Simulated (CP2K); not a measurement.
**CH4BrNSi (SMILES [H]/N=C\[SiH2]Br) at GFN2-xTB**

Aim: the vertical ionisation energy of CH4BrNSi at GFN2-xTB, from 2 runs. 

Program for the calculation: CP2K 2026.2.

2 further runs of the same task are left out: 1 that didn't finish, 1 set aside as unsound or not needed.

## 1. The structure to begin with

CH4BrNSi has 8 atoms, charge 0, and is taken as a singlet. As SMILES, `[H]/N=C\[SiH2]Br`. Geometry: relaxed at GFN2-xTB. This is one conformer, not always the lowest.

Bond lengths: N1–C2 1.255 Å, C2–Si3 1.908 Å, Si3–Br4 2.219 Å, N1–H5 1.023 Å, C2–H6 1.090 Å, Si3–H7 1.454 Å, Si3–H8 1.454 Å. Angles: N1–C2–Si3 129.1°, C2–Si3–Br4 105.3°, N1–C2–H6 114.8°, Si3–C2–H6 116.1°, C2–N1–H5 116.0°, C2–Si3–H7 111.3°, C2–Si3–H8 111.4°, Br4–Si3–H7 106.8°, Br4–Si3–H8 106.8°, H7–Si3–H8 114.6°.

## 2. Energy and forces at GFN2-xTB

The input, run.inp:

```
&GLOBAL
    PROJECT_NAME run
    RUN_TYPE ENERGY_FORCE
    PRINT_LEVEL MEDIUM
&END GLOBAL

&FORCE_EVAL
    METHOD QS
    &DFT
        &QS
            METHOD XTB
            EPS_DEFAULT 1.0E-10
            &XTB
                GFN_TYPE TBLITE
                &TBLITE
                    METHOD GFN2
                &END TBLITE
                CHECK_ATOMIC_CHARGES F
            &END XTB
        &END QS
        &POISSON
            PERIODIC NONE
            POISSON_SOLVER ANALYTIC
        &END POISSON
        # SCF settings
        &SCF
            SCF_GUESS ATOMIC
            EPS_SCF 1.0E-06
            MAX_SCF 150
            ADDED_MOS 2
            &DIAGONALIZATION
                ALGORITHM STANDARD
            &END DIAGONALIZATION
            &MIXING
                METHOD DIRECT_P_MIXING
                ALPHA 0.4
            &END MIXING
            &SMEAR ON
                METHOD FERMI_DIRAC
                ELECTRONIC_TEMPERATURE [K] 300
            &END SMEAR
        &END SCF
        # extra output
        &PRINT
            &MOMENTS
                PERIODIC F
                REFERENCE COM
                MAX_MOMENT 1
            &END MOMENTS
            &MO ON
                ENERGIES T
                OCCUPATION_NUMBERS T
                NDIGITS 6
                &EACH
                    QS_SCF 0
                &END EACH
                ADD_LAST NUMERIC
            &END MO
            &HIRSHFELD OFF
            &END HIRSHFELD
        &END PRINT
    &END DFT
    # atoms, cell and kinds
    &SUBSYS
        &CELL
            ABC 12.9 13.6 13.1
            PERIODIC NONE
        &END CELL
        &COORD
            N     -0.644720     1.736290    -0.003750
            C      0.104040     0.874490     0.516550
            Si     0.374160    -0.946510     0.014910
            Br    -1.015200    -1.300350    -1.678850
            H     -1.195290     1.424400    -0.807180
            H      0.679140     1.225540     1.372870
            H      1.719010    -1.160270    -0.494310
            H     -0.021130    -1.853590     1.079770
        &END COORD
        &TOPOLOGY
            &CENTER_COORDINATES
            &END CENTER_COORDINATES
        &END TOPOLOGY
    &END SUBSYS
    &PRINT
        &FORCES ON
        &END FORCES
    &END PRINT
&END FORCE_EVAL
```

The run is started by

```bash
$ OMP_NUM_THREADS=1 cp2k.psmp -i run.inp > run.out 2>&1
```

Standard output:

```text
CP2K| version string:                                       CP2K version 2026.2
[...]
 GLOBAL| Method name                                                        CP2K
[...]
 GLOBAL| Run type                                                   ENERGY_FORCE
[...]
                             - Atoms:                                          8
[...]
                             - Spherical basis functions:                     30
[...]
 Number of electrons:                                                         24
[...]
  *** SCF run converged in    25 steps ***
[...]
  Fermi energy:                                                -0.31925735327301
[...]
 TB_DIPOLE| Moment [Debye]          1.29647635      -0.81062256       1.08091420
 TB_DIPOLE| Derivative [a.u.]       0.00000000       0.00000000       0.00000000
[...]
 ENERGY| Total FORCE_EVAL ( QS ) energy [hartree]            -12.911101414086126
 FORCES| Atomic forces [hartree/bohr]
 FORCES|   Atom     x               y               z               |f|
 FORCES|      1 -2.15361355E-04 -2.46353894E-04 -3.30831217E-05   3.28884854E-04
 FORCES|      2  9.95309464E-06  1.00448453E-04 -6.89532201E-05   1.22243619E-04
 FORCES|      3 -1.85810145E-04  7.02400762E-05 -1.43422840E-05   1.99160185E-04
 FORCES|      4  1.61019455E-04  1.99650906E-05  6.90973659E-05   1.76352816E-04
 FORCES|      5  2.18528328E-04  8.31066019E-05  1.89307847E-04   3.00830182E-04
 FORCES|      6  5.77367769E-05  2.03515877E-05 -1.20606103E-04   1.35253668E-04
 FORCES|      7 -2.29521286E-05 -2.18493618E-05 -5.05542677E-06   3.20897516E-05
 FORCES|      8 -2.31140259E-05 -2.59085539E-05 -1.63650569E-05   3.83839347E-05
 FORCES| Sum    -2.64850262E-17  3.49587438E-17  4.76642380E-17
 FORCES| Total atomic force                                       6.47722932E-17
[...]
```

It took 0.3 s on 1 thread of Arm Neoverse V1, shared host.

## 3. The doublet cation, same level

The input, qs.inp:

```
&GLOBAL
    PROJECT_NAME qs
    RUN_TYPE ENERGY_FORCE
    PRINT_LEVEL MEDIUM
&END GLOBAL

&FORCE_EVAL
    METHOD QUICKSTEP
    &DFT
        CHARGE 1
        MULTIPLICITY 2
        UKS T
        &QS
            METHOD XTB
            EPS_DEFAULT 1.0E-10
            &XTB
                GFN_TYPE TBLITE
                &TBLITE
                    METHOD GFN2
                &END TBLITE
                CHECK_ATOMIC_CHARGES F
            &END XTB
        &END QS
        &POISSON
            PERIODIC NONE
            POISSON_SOLVER ANALYTIC
        &END POISSON
        ! self-consistent field
        &SCF
            SCF_GUESS ATOMIC
            EPS_SCF 1.0E-06
            MAX_SCF 150
            ADDED_MOS 8
            &DIAGONALIZATION
                ALGORITHM STANDARD
            &END DIAGONALIZATION
            &MIXING
                METHOD DIRECT_P_MIXING
                ALPHA 0.4
            &END MIXING
        &END SCF
        &PRINT
            &MOMENTS
                PERIODIC F
                REFERENCE COM
                MAX_MOMENT 1
            &END MOMENTS
            &MO ON
                ENERGIES T
                OCCUPATION_NUMBERS T
                NDIGITS 6
                &EACH
                    QS_SCF 0
                &END EACH
                ADD_LAST NUMERIC
            &END MO
            &HIRSHFELD OFF
            &END HIRSHFELD
        &END PRINT
    &END DFT
    ! atoms, cell and kinds
    &SUBSYS
        ! vacuum box
        &CELL
            ABC 12.9 13.6 13.1
            PERIODIC NONE
        &END CELL
        &COORD
            N     -0.644720     1.736290    -0.003750
            C      0.104040     0.874490     0.516550
            Si     0.374160    -0.946510     0.014910
            Br    -1.015200    -1.300350    -1.678850
            H     -1.195290     1.424400    -0.807180
            H      0.679140     1.225540     1.372870
            H      1.719010    -1.160270    -0.494310
            H     -0.021130    -1.853590     1.079770
        &END COORD
        &TOPOLOGY
            &CENTER_COORDINATES
            &END CENTER_COORDINATES
        &END TOPOLOGY
    &END SUBSYS
    ! extra output
    &PRINT
        &FORCES ON
        &END FORCES
    &END PRINT
&END FORCE_EVAL
```

The run is started by

```bash
$ OMP_NUM_THREADS=1 cp2k.psmp qs.inp > qs.out
```

Standard output:

```text
CP2K| version string:                                       CP2K version 2026.2
[...]
 GLOBAL| Method name                                                        CP2K
[...]
 GLOBAL| Run type                                                   ENERGY_FORCE
[...]
                             - Atoms:                                          8
[...]
                             - Spherical basis functions:                     30
[...]
 Number of electrons:                                                         12
[...]
  *** SCF run converged in    46 steps ***
[...]
  Fermi energy:                                                -0.61896490815411
[...]
 TB_DIPOLE| Moment [Debye]          3.28856905       2.80350113       4.80948822
 TB_DIPOLE| Derivative [a.u.]       0.00000000       0.00000000       0.00000000
[...]
 ENERGY| Total FORCE_EVAL ( QS ) energy [hartree]            -12.409273090693624
 FORCES| Atomic forces [hartree/bohr]
 FORCES|   Atom     x               y               z               |f|
 FORCES|      1  2.58084444E-02 -5.74440996E-02  5.67707310E-03   6.32307642E-02
 FORCES|      2 -2.57120545E-02  6.55220267E-02 -1.90648635E-03   7.04122178E-02
 FORCES|      3  4.76974016E-03 -3.41229533E-02 -9.25176487E-03   3.56752227E-02
 FORCES|      4 -1.53627632E-03  7.42405049E-04 -1.37972461E-03   2.19429948E-03
 FORCES|      5 -5.90742774E-03  1.82571348E-02  8.43590377E-04   1.92076109E-02
 FORCES|      6  2.92276587E-03 -5.21900168E-03  1.10750269E-03   6.08334621E-03
 FORCES|      7  1.71698347E-03  6.95450045E-03  7.22261901E-04   7.19963687E-03
 FORCES|      8 -2.06217540E-03  5.30998767E-03  4.18754776E-03   7.06994290E-03
 FORCES| Sum     2.65412692E-16 -5.34294831E-16 -6.33174069E-17
 FORCES| Total atomic force                                       5.99936627E-16
[...]
```

It took 0.4 s on 1 thread of Arm Neoverse V1, shared host.

## 4. Summary of results

At GFN2-xTB:

| quantity | value |
| --- | --- |
| singlet CH4BrNSi: total energy | -12.91110 Eh |
| singlet CH4BrNSi: dipole moment (from atomic charges alone) | 1.87 D |
| singlet CH4BrNSi: HOMO energy | -10.38 eV |
| singlet CH4BrNSi: LUMO energy | -7.79 eV |
| singlet CH4BrNSi: HOMO–LUMO gap | 2.59 eV |
| singlet CH4BrNSi: largest force on an atom | 0.017 eV/Å |
| doublet cation: total energy | -12.40927 Eh |
| doublet cation: HOMO energy (highest over α and β) | -16.93 eV |
| doublet cation: LUMO energy (lowest over α and β) | -16.76 eV |
| doublet cation: largest force on an atom | 3.621 eV/Å |
| vertical ionisation energy (to the doublet cation) | 13.655 eV |

In words: Removing an electron at fixed nuclei costs 13.66 eV (1318 kJ/mol). No empirical shift is applied, and without it xTB methods put this difference several eV too high. The dipole (singlet CH4BrNSi) comes from point charges on the atoms alone, without atomic dipoles, so it is partial.
